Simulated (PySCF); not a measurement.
# HF/ANO-RCC-VTZP (sfX2C) run of InH2BrO2 (SMILES [OH][In]([OH])[Br])

What is the vertical ionisation energy of InH2BrO2 at HF/ANO-RCC-VTZP (sfX2C)? 

Program for the calculation: PySCF 2.14.0.

**1. The molecule**

InH2BrO2: 6 atoms, total charge 0, spin state singlet. As SMILES, `[OH][In]([OH])[Br]`. Geometry: relaxed at PBE0-D4/def2-TZVP. This is one conformer, not always the lowest.

Bond lengths: O1–In2 1.974 Å, In2–O3 1.974 Å, In2–Br4 2.428 Å, O1–H5 0.961 Å, O3–H6 0.961 Å. Angles: O1–In2–O3 121.8°, O1–In2–Br4 119.1°, O3–In2–Br4 119.1°, In2–O1–H5 112.8°, In2–O3–H6 112.8°.

**2. The energy at HF/ANO-RCC-VTZP (sfX2C)**

File calc.py:

```python
from pyscf import gto

mol = gto.M(
    atom='''
O     -2.019361     2.468171    -0.957713
In    -0.505880    -0.878723    -0.310104
O      2.807377    -1.248542     1.362682
Br    -2.782622    -4.644947    -1.607023
H     -0.970941     3.837467    -0.389473
H      3.550795     0.345253     1.814137
''',
    basis='ano-rcc-vtzp',
    charge=0,
    spin=0,
    verbose=4,
    unit='bohr',
    max_memory=1860,
)

hf = mol.RHF()
hf = hf.sfx2c1e()
hf.conv_tol = 1e-10
hf.kernel()
if not hf.converged:
    hf = hf.newton().run(hf.mo_coeff, hf.mo_occ)

e_final = hf.e_tot
print('Final energy', e_final)
```

Command:

```bash
$ OMP_NUM_THREADS=1 python calc.py
```

What it wrote:

```text
PySCF version 2.14.0

[... 66 lines left out ...]
converged SCF energy = -8633.81486395742
Final energy -8633.814863957416
```

It took 2.7 min on 1 thread of Arm Neoverse V1, shared host; peak memory 1.8 GiB.

**3. The doublet cation**

File job.py:

```python
from pyscf import gto, scf

mol = gto.M(
    atom='''
O     -2.019361     2.468171    -0.957713
In    -0.505880    -0.878723    -0.310104
O      2.807377    -1.248542     1.362682
Br    -2.782622    -4.644947    -1.607023
H     -0.970941     3.837467    -0.389473
H      3.550795     0.345253     1.814137
''',
    charge=1,
    verbose=3,
    basis='ano-rcc-vtzp',
    unit='bohr',
    max_memory=1860,
    spin=1,
)

calc0 = scf.UHF(mol)
calc0 = calc0.x2c()
calc0.conv_tol = 1e-10
calc0.kernel()
if not calc0.converged:
    calc0 = calc0.newton().run(calc0.mo_coeff, calc0.mo_occ)

etot = calc0.e_tot
print('Final energy', etot)
```

Command:

```bash
$ OMP_NUM_THREADS=1 python job.py
```

What it wrote:

```text
converged SCF energy = -8633.44625247238  <S^2> = 0.75923686  2S+1 = 2.0092156
Final energy -8633.446252472382
```

Wall time 3.1 min (1 thread of Arm Neoverse V1, shared host); peak memory 1.7 GiB.

**4. Summary of results**

Level: HF/ANO-RCC-VTZP (sfX2C).

| quantity | value |
| --- | --- |
| singlet InH2BrO2: total energy | -8633.81486 Eh |
| singlet InH2BrO2: dipole moment | 2.77 D |
| singlet InH2BrO2: HOMO energy | -11.55 eV |
| singlet InH2BrO2: LUMO energy | 0.36 eV |
| singlet InH2BrO2: HOMO–LUMO gap | 11.91 eV |
| doublet cation: total energy | -8633.44625 Eh |
| doublet cation: HOMO energy (highest over α and β) | -17.33 eV |
| doublet cation: LUMO energy (lowest over α and β) | -8.69 eV |
| doublet cation: ⟨S²⟩ | 0.759 |
| vertical ionisation energy (to the doublet cation) | 10.030 eV |

In words: Removing an electron at fixed nuclei costs 10.03 eV (968 kJ/mol). The negative HOMO energy of the first species, 11.55 eV, lies 1.52 eV above that difference. Mulliken charges (doublet cation) run from -0.76 on O1 to +1.67 on In2.
